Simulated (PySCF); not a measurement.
# C6H6N6V (+2): ligand-field states

What do calculations give for the ligand-field states of C6H6N6V (+2)?

Programs: PySCF 2.14.0, with routines of our own; each step states its level. All values are computed. Atoms count from 0.

### 1 The system as given

19 atoms, charge 2, states of the metal's open shell are computed; geometry from: model geometry, bond lengths from ionic radii.

### 2 Ligand-field states: state-averaged CASSCF

The job: settings as JSON, then the geometry in Å.

```
{"job": {"kind": "lf", "basis": {"metal": "x2c-TZVPall", "ligand": "x2c-SVPall"}, "nevpt": true}, "charge": 2, "metal": "V", "open_shell": "d3"}
V      0.000000     0.000000     0.000000
N      0.000000     0.000000     2.210000
C      0.000000     0.000000     3.360000
H      0.000000     0.000000     4.440000
N      0.000000     0.000000    -2.210000
C      0.000000     0.000000    -3.360000
H      0.000000     0.000000    -4.440000
N      2.210000     0.000000     0.000000
C      3.360000     0.000000     0.000000
H      4.440000     0.000000     0.000000
N     -2.210000     0.000000     0.000000
C     -3.360000     0.000000     0.000000
H     -4.440000     0.000000     0.000000
N      0.000000     2.210000     0.000000
C      0.000000     3.360000     0.000000
H      0.000000     4.440000     0.000000
N     -0.000000    -2.210000     0.000000
C     -0.000000    -3.360000     0.000000
H     -0.000000    -4.440000     0.000000
```

Method: state-averaged CASSCF of the metal d shell, SC-NEVPT2 on the averaged canonical orbitals, state-interaction spin-orbit coupling.

Run with:

```console
OMP_NUM_THREADS=1 python lf_run.py task.json out
```

The driver reads the jobs from task.json and runs them one after another.

What it wrote:

```text
basis functions 246, electrons 105, active (3e, 5o)
stage 1: DIIS on the effective Fock matrix, level shift 0.30
cycle   1  E = -1502.7006781731  dE = -1.503e+03  max|g| = 1.253e+00
cycle   2  E = -1503.3563919312  dE = -6.557e-01  max|g| = 8.111e-01
cycle   3  E = -1501.6303166579  dE =  1.726e+00  max|g| = 1.501e+00
cycle   4  E = -1504.5678474159  dE = -2.938e+00  max|g| = 5.867e-01
cycle   5  E = -1504.8046694506  dE = -2.368e-01  max|g| = 1.317e-01
cycle   6  E = -1504.8232232720  dE = -1.855e-02  max|g| = 1.707e-01
cycle   7  E = -1504.8452077644  dE = -2.198e-02  max|g| = 2.986e-02
cycle   8  E = -1504.8475457617  dE = -2.338e-03  max|g| = 1.187e-02
cycle   9  E = -1504.8479335954  dE = -3.878e-04  max|g| = 9.667e-03
cycle  10  E = -1504.8480572123  dE = -1.236e-04  max|g| = 2.254e-03
cycle  11  E = -1504.8480738833  dE = -1.667e-05  max|g| = 1.243e-03
cycle  12  E = -1504.8480770594  dE = -3.176e-06  max|g| = 3.309e-04
cycle  13  E = -1504.8480776190  dE = -5.596e-07  max|g| = 1.778e-04
cycle  14  E = -1504.8480777415  dE = -1.226e-07  max|g| = 9.725e-05
cycle  15  E = -1504.8480777657  dE = -2.418e-08  max|g| = 4.065e-05
cycle  16  E = -1504.8480777701  dE = -4.403e-09  max|g| = 2.044e-05
cycle  17  E = -1504.8480777711  dE = -9.295e-10  max|g| = 1.062e-05
cycle  18  E = -1504.8480777713  dE = -1.983e-10  max|g| = 6.242e-06
converged average energy = -1504.8480777713

 mult deg   label        CASSCF/cm-1   NEVPT2/cm-1
   4   1   4A2g                0.0           0.0
   2   2   2Eg             15282.2       13737.1
   4   3   4T2g            11632.8       14452.1
   2   3   2T1g            16143.6       14642.0
   2   3   2T2g            21936.1       20150.9
   4   3   4T1g            18823.2       21701.0
   2   1   2A1g            24556.6       25686.5
   2   3   2T1g            28063.4       28885.5
   2   3   2T2g            27779.0       28910.6
   2   2   2Eg             29699.5       29890.5
   4   3   4T1g            30003.6       32151.9
   2   3   2T1g            33942.0       34468.4
   2   3   2T2g            40017.1       39652.8
   2   1   2A2g            42605.8       40465.7
   2   3   2T1g            40428.4       43352.2
   2   3   2T2g            44638.2       44404.0
   2   2   2Eg             47931.8       48133.6
   2   3   2T1g            50784.9       50662.1
   2   2   2Eg             66294.5       63339.4
   2   3   2T2g            69650.0       65527.7

spin-orbit levels / cm-1
      0.00  x4  4A2g 1.00
  13683.30  x4  2Eg 0.94 4T2g 0.06
  14389.79  x2  4T2g 1.00
  14417.84  x4  4T2g 0.91 2T1g 0.08
  14434.14  x2  4T2g 0.81 2T1g 0.19
  14495.31  x4  4T2g 0.75 2T1g 0.21 2Eg 0.04
  14672.49  x4  2T1g 0.70 4T2g 0.27
  14751.13  x2  2T1g 0.81 4T2g 0.19
  20115.99  x4  2T2g 0.99
  20200.93  x2  2T2g 0.98
  21639.75  x4  4T1g 0.99
  21651.59  x2  4T1g 0.98
  21766.90  x4  4T1g 1.00
  21829.46  x2  4T1g 1.00
  25701.33  x2  2A1g 1.00
  28785.09  x2  2T1g 1.00
  28887.66  x2  2T2g 1.00
  28916.94  x4  2T2g 0.65 2T1g 0.34
  28938.44  x4  2T1g 0.65 2T2g 0.34
  29896.54  x4  2Eg 0.99
```

Run time: 64 s. Hardware: 1 thread of Arm Neoverse N1, shared host; peak memory 0.71 GiB.

In short:

```csv
quantity,value
spin-orbit constant ζ,167 cm⁻¹
```

Powder susceptibility:

```csv
T (K),χT (cm³ K/mol),μ(eff)
2,1.828,3.82
5,1.829,3.82
10,1.829,3.83
20,1.830,3.83
30,1.831,3.83
50,1.834,3.83
75,1.836,3.83
100,1.839,3.83
150,1.845,3.84
200,1.850,3.85
250,1.856,3.85
300,1.861,3.86
```

### 3 Ligand-field states: state-averaged CASSCF (bond length × 0.92)

The job: settings as JSON, then the geometry in Å.

```
{"job": {"kind": "lf", "basis": {"metal": "x2c-TZVPall", "ligand": "x2c-SVPall"}, "nevpt": true, "reuse": true}, "charge": 2, "metal": "V", "open_shell": "d3"}
V      0.000000     0.000000     0.000000
N      0.000000     0.000000     2.033200
C      0.000000     0.000000     3.183200
H      0.000000     0.000000     4.263200
N      0.000000     0.000000    -2.033200
C      0.000000     0.000000    -3.183200
H      0.000000     0.000000    -4.263200
N      2.033200     0.000000     0.000000
C      3.183200     0.000000     0.000000
H      4.263200     0.000000     0.000000
N     -2.033200     0.000000     0.000000
C     -3.183200     0.000000     0.000000
H     -4.263200     0.000000     0.000000
N      0.000000     2.033200     0.000000
C      0.000000     3.183200     0.000000
H      0.000000     4.263200     0.000000
N     -0.000000    -2.033200     0.000000
C     -0.000000    -3.183200     0.000000
H     -0.000000    -4.263200     0.000000
```

Method: state-averaged CASSCF of the metal d shell, SC-NEVPT2 on the averaged canonical orbitals, state-interaction spin-orbit coupling.

What it wrote:

```text
basis functions 246, electrons 105, active (3e, 5o)
start from the orbitals of the previous structure
stage 1: DIIS on the effective Fock matrix, level shift 0.30
cycle   1  E = -1496.6400541364  dE = -1.497e+03  max|g| = 8.233e+00
cycle   2  E = -1504.3768146602  dE = -7.737e+00  max|g| = 1.012e+00
cycle   3  E = -1504.7081327804  dE = -3.313e-01  max|g| = 2.453e-01
cycle   4  E = -1504.7571410907  dE = -4.901e-02  max|g| = 4.376e-02
cycle   5  E = -1504.7597969049  dE = -2.656e-03  max|g| = 1.017e-02
cycle   6  E = -1504.7602286250  dE = -4.317e-04  max|g| = 5.870e-03
cycle   7  E = -1504.7603129189  dE = -8.429e-05  max|g| = 2.991e-03
cycle   8  E = -1504.7603350304  dE = -2.211e-05  max|g| = 1.433e-03
cycle   9  E = -1504.7603400516  dE = -5.021e-06  max|g| = 6.183e-04
cycle  10  E = -1504.7603409803  dE = -9.286e-07  max|g| = 2.654e-04
cycle  11  E = -1504.7603411391  dE = -1.588e-07  max|g| = 1.092e-04
cycle  12  E = -1504.7603411667  dE = -2.758e-08  max|g| = 4.522e-05
cycle  13  E = -1504.7603411720  dE = -5.340e-09  max|g| = 2.137e-05
cycle  14  E = -1504.7603411729  dE = -9.093e-10  max|g| = 1.017e-05
cycle  15  E = -1504.7603411731  dE = -1.862e-10  max|g| = 4.735e-06
converged average energy = -1504.7603411731

 mult deg   label        CASSCF/cm-1   NEVPT2/cm-1
   4   1   4A2g                0.0           0.0
   2   2   2Eg             14144.1       12745.0
   2   3   2T1g            14935.1       13449.0
   2   3   2T2g            21660.4       19735.3
   4   3   4T2g            19277.7       24946.0
   4   3   4T1g            27867.0       32494.9
   2   1   2A1g            30957.7       34912.3
   2   3   2T1g            34238.3       37814.4
   2   3   2T2g            34496.3       38367.5
   2   2   2Eg             35689.5       38618.6
   2   3   2T1g            40956.0       43852.1
   2   3   2T2g            46170.1       46415.4
   2   1   2A2g            47944.8       48353.0
   4   3   4T1g            43802.3       51387.7
   2   2   2Eg             57131.5       56020.4
   2   3   2T1g            55292.9       62326.3
   2   3   2T2g            58445.2       64514.5
   2   3   2T1g            64426.3       68840.0
   2   3   2T2g            82769.7       82666.4
   2   2   2Eg             85928.5       91329.3

spin-orbit levels / cm-1
      0.00  x4  4A2g 1.00
  12741.22  x4  2Eg 1.00
  13431.87  x4  2T1g 1.00
  13479.34  x2  2T1g 1.00
  19706.35  x4  2T2g 1.00
  19803.02  x2  2T2g 1.00
  24888.83  x2  4T2g 1.00
  24925.83  x4  4T2g 1.00
  24984.65  x4  4T2g 1.00
  24985.99  x2  4T2g 1.00
  32475.98  x2  4T1g 1.00
  32476.65  x4  4T1g 1.00
  32516.34  x4  4T1g 1.00
  32529.77  x2  4T1g 1.00
  34923.46  x2  2A1g 1.00
  37741.15  x2  2T1g 1.00
  37854.78  x4  2T1g 1.00
  38347.25  x2  2T2g 1.00
  38364.62  x4  2T2g 0.94 2Eg 0.06
  38639.55  x4  2Eg 0.94 2T2g 0.06
```

Run time: 48 s. Hardware: 1 thread of Arm Neoverse N1, shared host; peak memory 0.67 GiB.

In short:

```csv
quantity,value
spin-orbit constant ζ,161 cm⁻¹
```

Powder susceptibility:

```csv
T (K),χT (cm³ K/mol),μ(eff)
2,1.853,3.85
20,1.854,3.85
100,1.859,3.85
300,1.869,3.87
```

### 4 Ligand-field states: state-averaged CASSCF (bond length × 0.95)

The job: settings as JSON, then the geometry in Å.

```
{"job": {"kind": "lf", "basis": {"metal": "x2c-TZVPall", "ligand": "x2c-SVPall"}, "nevpt": true, "reuse": true}, "charge": 2, "metal": "V", "open_shell": "d3"}
V      0.000000     0.000000     0.000000
N      0.000000     0.000000     2.099500
C      0.000000     0.000000     3.249500
H      0.000000     0.000000     4.329500
N      0.000000     0.000000    -2.099500
C      0.000000     0.000000    -3.249500
H      0.000000     0.000000    -4.329500
N      2.099500     0.000000     0.000000
C      3.249500     0.000000     0.000000
H      4.329500     0.000000     0.000000
N     -2.099500     0.000000     0.000000
C     -3.249500     0.000000     0.000000
H     -4.329500     0.000000     0.000000
N      0.000000     2.099500     0.000000
C      0.000000     3.249500     0.000000
H      0.000000     4.329500     0.000000
N     -0.000000    -2.099500     0.000000
C     -0.000000    -3.249500     0.000000
H     -0.000000    -4.329500     0.000000
```

Level: state-averaged CASSCF of the metal d shell, SC-NEVPT2 on the averaged canonical orbitals, state-interaction spin-orbit coupling.

What it wrote:

```text
basis functions 246, electrons 105, active (3e, 5o)
start from the orbitals of the previous structure
stage 1: DIIS on the effective Fock matrix, level shift 0.30
cycle   1  E = -1502.7097671958  dE = -1.503e+03  max|g| = 4.912e+00
cycle   2  E = -1504.7308554309  dE = -2.021e+00  max|g| = 5.616e-01
cycle   3  E = -1504.7987525783  dE = -6.790e-02  max|g| = 9.668e-02
cycle   4  E = -1504.8031399444  dE = -4.387e-03  max|g| = 3.112e-02
cycle   5  E = -1504.8043635328  dE = -1.224e-03  max|g| = 6.775e-03
cycle   6  E = -1504.8044735292  dE = -1.100e-04  max|g| = 2.484e-03
cycle   7  E = -1504.8044994379  dE = -2.591e-05  max|g| = 1.269e-03
cycle   8  E = -1504.8045052960  dE = -5.858e-06  max|g| = 8.724e-04
cycle   9  E = -1504.8045068611  dE = -1.565e-06  max|g| = 2.820e-04
cycle  10  E = -1504.8045071777  dE = -3.166e-07  max|g| = 1.201e-04
cycle  11  E = -1504.8045072209  dE = -4.324e-08  max|g| = 5.225e-05
cycle  12  E = -1504.8045072290  dE = -8.063e-09  max|g| = 2.213e-05
cycle  13  E = -1504.8045072303  dE = -1.324e-09  max|g| = 9.367e-06
converged average energy = -1504.8045072303

 mult deg   label        CASSCF/cm-1   NEVPT2/cm-1
   4   1   4A2g                0.0           0.0
   2   2   2Eg             14682.1       13215.3
   2   3   2T1g            15506.6       14007.3
   2   3   2T2g            21951.6       20100.3
   4   3   4T2g            15957.1       20292.2
   4   3   4T1g            24193.7       27921.7
   2   1   2A1g            28189.4       30822.4
   2   3   2T1g            31576.3       33864.0
   2   3   2T2g            31625.2       34212.2
   2   2   2Eg             33106.8       34747.6
   2   3   2T1g            38059.4       39815.0
   4   3   4T1g            37521.0       42678.0
   2   3   2T2g            43953.0       43277.3
   2   1   2A2g            45657.8       44853.2
   2   2   2Eg             54070.7       53131.5
   2   3   2T1g            48803.0       53955.7
   2   3   2T2g            51970.2       55711.3
   2   3   2T1g            58355.7       60699.6
   2   3   2T2g            76954.2       75008.8
   2   2   2Eg             76364.1       78342.2

spin-orbit levels / cm-1
      0.00  x4  4A2g 1.00
  13208.82  x4  2Eg 1.00
  13986.25  x4  2T1g 1.00
  14042.69  x2  2T1g 1.00
  20030.22  x4  2T2g 0.85 4T2g 0.15
  20132.36  x2  2T2g 0.72 4T2g 0.28
  20271.89  x2  4T2g 0.72 2T2g 0.28
  20310.63  x4  4T2g 0.85 2T2g 0.14
  20334.87  x4  4T2g 1.00
  20335.16  x2  4T2g 1.00
  27885.20  x2  4T1g 1.00
  27885.23  x4  4T1g 1.00
  27958.43  x4  4T1g 1.00
  27989.94  x2  4T1g 1.00
  30834.98  x2  2A1g 1.00
  33781.45  x2  2T1g 1.00
  33908.01  x4  2T1g 1.00
  34189.58  x2  2T2g 1.00
  34219.85  x4  2T2g 0.98
  34760.41  x4  2Eg 0.98
```

It took 45 s on 1 thread of Arm Neoverse N1, shared host; peak memory 0.67 GiB.

Key values:

```csv
quantity,value
spin-orbit constant ζ,164 cm⁻¹
```

Powder susceptibility:

```csv
T (K),χT (cm³ K/mol),μ(eff)
2,1.845,3.84
20,1.847,3.84
100,1.853,3.85
300,1.867,3.86
```

### 5 Ligand-field states: state-averaged CASSCF (bond length × 0.98)

The job: settings as JSON, then the geometry in Å.

```
{"job": {"kind": "lf", "basis": {"metal": "x2c-TZVPall", "ligand": "x2c-SVPall"}, "nevpt": true, "reuse": true}, "charge": 2, "metal": "V", "open_shell": "d3"}
V      0.000000     0.000000     0.000000
N      0.000000     0.000000     2.165800
C      0.000000     0.000000     3.315800
H      0.000000     0.000000     4.395800
N      0.000000     0.000000    -2.165800
C      0.000000     0.000000    -3.315800
H      0.000000     0.000000    -4.395800
N      2.165800     0.000000     0.000000
C      3.315800     0.000000     0.000000
H      4.395800     0.000000     0.000000
N     -2.165800     0.000000     0.000000
C     -3.315800     0.000000     0.000000
H     -4.395800     0.000000     0.000000
N      0.000000     2.165800     0.000000
C      0.000000     3.315800     0.000000
H      0.000000     4.395800     0.000000
N     -0.000000    -2.165800     0.000000
C     -0.000000    -3.315800     0.000000
H     -0.000000    -4.395800     0.000000
```

Method: state-averaged CASSCF of the metal d shell, SC-NEVPT2 on the averaged canonical orbitals, state-interaction spin-orbit coupling.

What it wrote:

```text
basis functions 246, electrons 105, active (3e, 5o)
start from the orbitals of the previous structure
stage 1: DIIS on the effective Fock matrix, level shift 0.30
cycle   1  E = -1503.4511917751  dE = -1.503e+03  max|g| = 3.683e+00
cycle   2  E = -1504.7833418193  dE = -1.332e+00  max|g| = 4.445e-01
cycle   3  E = -1504.8303780705  dE = -4.704e-02  max|g| = 8.001e-02
cycle   4  E = -1504.8336462140  dE = -3.268e-03  max|g| = 2.032e-02
cycle   5  E = -1504.8343206691  dE = -6.745e-04  max|g| = 4.476e-03
cycle   6  E = -1504.8343926500  dE = -7.198e-05  max|g| = 2.435e-03
cycle   7  E = -1504.8344113741  dE = -1.872e-05  max|g| = 1.239e-03
cycle   8  E = -1504.8344156568  dE = -4.283e-06  max|g| = 5.916e-04
cycle   9  E = -1504.8344165291  dE = -8.723e-07  max|g| = 2.649e-04
cycle  10  E = -1504.8344166984  dE = -1.693e-07  max|g| = 1.159e-04
cycle  11  E = -1504.8344167222  dE = -2.376e-08  max|g| = 5.061e-05
cycle  12  E = -1504.8344167268  dE = -4.636e-09  max|g| = 2.152e-05
cycle  13  E = -1504.8344167277  dE = -8.242e-10  max|g| = 9.159e-06
converged average energy = -1504.8344167277

 mult deg   label        CASSCF/cm-1   NEVPT2/cm-1
   4   1   4A2g                0.0           0.0
   2   2   2Eg             15080.2       13560.1
   2   3   2T1g            15931.3       14428.0
   4   3   4T2g            13201.2       16539.3
   2   3   2T2g            22003.5       20198.4
   4   3   4T1g            20867.1       24025.0
   2   1   2A1g            25879.1       27524.0
   2   3   2T1g            29344.0       30668.2
   2   3   2T2g            29188.0       30819.2
   2   2   2Eg             30942.7       31627.8
   4   3   4T1g            32625.3       35825.5
   2   3   2T1g            35491.3       36431.0
   2   3   2T2g            41716.4       40959.5
   2   1   2A2g            43724.5       42035.5
   2   3   2T1g            43455.4       47153.9
   2   3   2T2g            47023.1       48430.9
   2   2   2Eg             50534.8       50298.9
   2   3   2T1g            53478.7       54213.8
   2   2   2Eg             69542.3       68338.5
   2   3   2T2g            72257.4       68889.0

spin-orbit levels / cm-1
      0.00  x4  4A2g 1.00
  13545.34  x4  2Eg 0.99
  14400.55  x4  2T1g 1.00
  14464.61  x2  2T1g 1.00
  16477.29  x2  4T2g 1.00
  16515.71  x4  4T2g 1.00
  16588.91  x2  4T2g 1.00
  16592.33  x4  4T2g 0.99
  20169.62  x4  2T2g 1.00
  20266.56  x2  2T2g 1.00
  23970.33  x4  4T1g 1.00
  23972.89  x2  4T1g 1.00
  24078.78  x4  4T1g 1.00
  24129.89  x2  4T1g 1.00
  27538.04  x2  2A1g 1.00
  30575.50  x2  2T1g 1.00
  30714.02  x4  2T1g 0.99
  30795.56  x2  2T2g 1.00
  30831.77  x4  2T2g 0.99
  31637.18  x4  2Eg 0.99
```

Wall time 45 s (1 thread of Arm Neoverse N1, shared host); peak memory 0.67 GiB.

From this job:

```csv
quantity,value
spin-orbit constant ζ,166 cm⁻¹
```

Powder susceptibility:

```csv
T (K),χT (cm³ K/mol),μ(eff)
2,1.836,3.83
20,1.837,3.83
100,1.845,3.84
300,1.864,3.86
```

### 6 Ligand-field states: state-averaged CASSCF (bond length × 1.02)

The job: settings as JSON, then the geometry in Å.

```
{"job": {"kind": "lf", "basis": {"metal": "x2c-TZVPall", "ligand": "x2c-SVPall"}, "nevpt": true, "reuse": true}, "charge": 2, "metal": "V", "open_shell": "d3"}
V      0.000000     0.000000     0.000000
N      0.000000     0.000000     2.254200
C      0.000000     0.000000     3.404200
H      0.000000     0.000000     4.484200
N      0.000000     0.000000    -2.254200
C      0.000000     0.000000    -3.404200
H      0.000000     0.000000    -4.484200
N      2.254200     0.000000     0.000000
C      3.404200     0.000000     0.000000
H      4.484200     0.000000     0.000000
N     -2.254200     0.000000     0.000000
C     -3.404200     0.000000     0.000000
H     -4.484200     0.000000     0.000000
N      0.000000     2.254200     0.000000
C      0.000000     3.404200     0.000000
H      0.000000     4.484200     0.000000
N     -0.000000    -2.254200     0.000000
C     -0.000000    -3.404200     0.000000
H     -0.000000    -4.484200     0.000000
```

With the program's defaults for keys left out, this is: state-averaged CASSCF of the metal d shell, SC-NEVPT2 on the averaged canonical orbitals, state-interaction spin-orbit coupling.

What it wrote:

```text
basis functions 246, electrons 105, active (3e, 5o)
start from the orbitals of the previous structure
stage 1: DIIS on the effective Fock matrix, level shift 0.30
cycle   1  E = -1503.3824447056  dE = -1.503e+03  max|g| = 3.416e+00
cycle   2  E = -1504.7964493646  dE = -1.414e+00  max|g| = 4.444e-01
cycle   3  E = -1504.8523458653  dE = -5.590e-02  max|g| = 8.178e-02
cycle   4  E = -1504.8567187509  dE = -4.373e-03  max|g| = 1.890e-02
cycle   5  E = -1504.8575111357  dE = -7.924e-04  max|g| = 5.837e-03
cycle   6  E = -1504.8576063286  dE = -9.519e-05  max|g| = 3.123e-03
cycle   7  E = -1504.8576323501  dE = -2.602e-05  max|g| = 1.592e-03
cycle   8  E = -1504.8576378032  dE = -5.453e-06  max|g| = 7.661e-04
cycle   9  E = -1504.8576387346  dE = -9.314e-07  max|g| = 3.464e-04
cycle  10  E = -1504.8576389292  dE = -1.946e-07  max|g| = 1.555e-04
cycle  11  E = -1504.8576389621  dE = -3.287e-08  max|g| = 6.621e-05
cycle  12  E = -1504.8576389686  dE = -6.547e-09  max|g| = 2.840e-05
cycle  13  E = -1504.8576389698  dE = -1.230e-09  max|g| = 1.252e-05
cycle  14  E = -1504.8576389701  dE = -3.001e-10  max|g| = 6.150e-06
converged average energy = -1504.8576389701

 mult deg   label        CASSCF/cm-1   NEVPT2/cm-1
   4   1   4A2g                0.0           0.0
   4   3   4T2g            10251.2       12641.4
   2   2   2Eg             15442.8       13876.1
   2   3   2T1g            16306.8       14809.9
   4   3   4T1g            16917.5       19552.7
   2   3   2T2g            21804.1       20039.8
   2   1   2A1g            23386.3       24091.6
   2   3   2T2g            26529.2       27239.6
   2   3   2T1g            26930.0       27335.2
   2   2   2Eg             28596.2       28383.3
   4   3   4T1g            27806.8       29093.7
   2   3   2T1g            32513.2       32703.4
   2   3   2T2g            38123.0       38064.3
   2   1   2A2g            41607.9       39101.7
   2   3   2T1g            37773.7       40048.6
   2   3   2T2g            42933.0       41368.6
   2   2   2Eg             45246.3       45687.4
   2   3   2T1g            48471.3       47635.1
   2   2   2Eg             63851.6       59561.9
   2   3   2T2g            67400.9       62657.3

spin-orbit levels / cm-1
      0.00  x4  4A2g 1.00
  12578.89  x2  4T2g 1.00
  12609.83  x4  4T2g 0.99
  12649.70  x4  4T2g 0.98
  12678.52  x2  4T2g 1.00
  13908.05  x4  2Eg 0.97
  14784.28  x4  2T1g 0.99
  14868.61  x2  2T1g 1.00
  19416.79  x2  4T1g 0.93 2T2g 0.07
  19445.99  x4  4T1g 0.95 2T2g 0.04
  19622.01  x4  4T1g 0.99
  19702.45  x2  4T1g 1.00
  20049.98  x4  2T2g 0.94 4T1g 0.06
  20159.99  x2  2T2g 0.93 4T1g 0.07
  24107.14  x2  2A1g 1.00
  27219.29  x2  2T2g 1.00
  27224.92  x2  2T1g 1.00
  27252.07  x4  2T2g 0.98
  27375.62  x4  2T1g 0.97
  28375.81  x4  2Eg 0.97
```

Wall time 47 s (1 thread of Arm Neoverse N1, shared host); peak memory 0.67 GiB.

In short:

```csv
quantity,value
spin-orbit constant ζ,168 cm⁻¹
```

Powder susceptibility:

```csv
T (K),χT (cm³ K/mol),μ(eff)
2,1.820,3.81
20,1.822,3.82
100,1.833,3.83
300,1.859,3.86
```

[end of part 1 of 2]
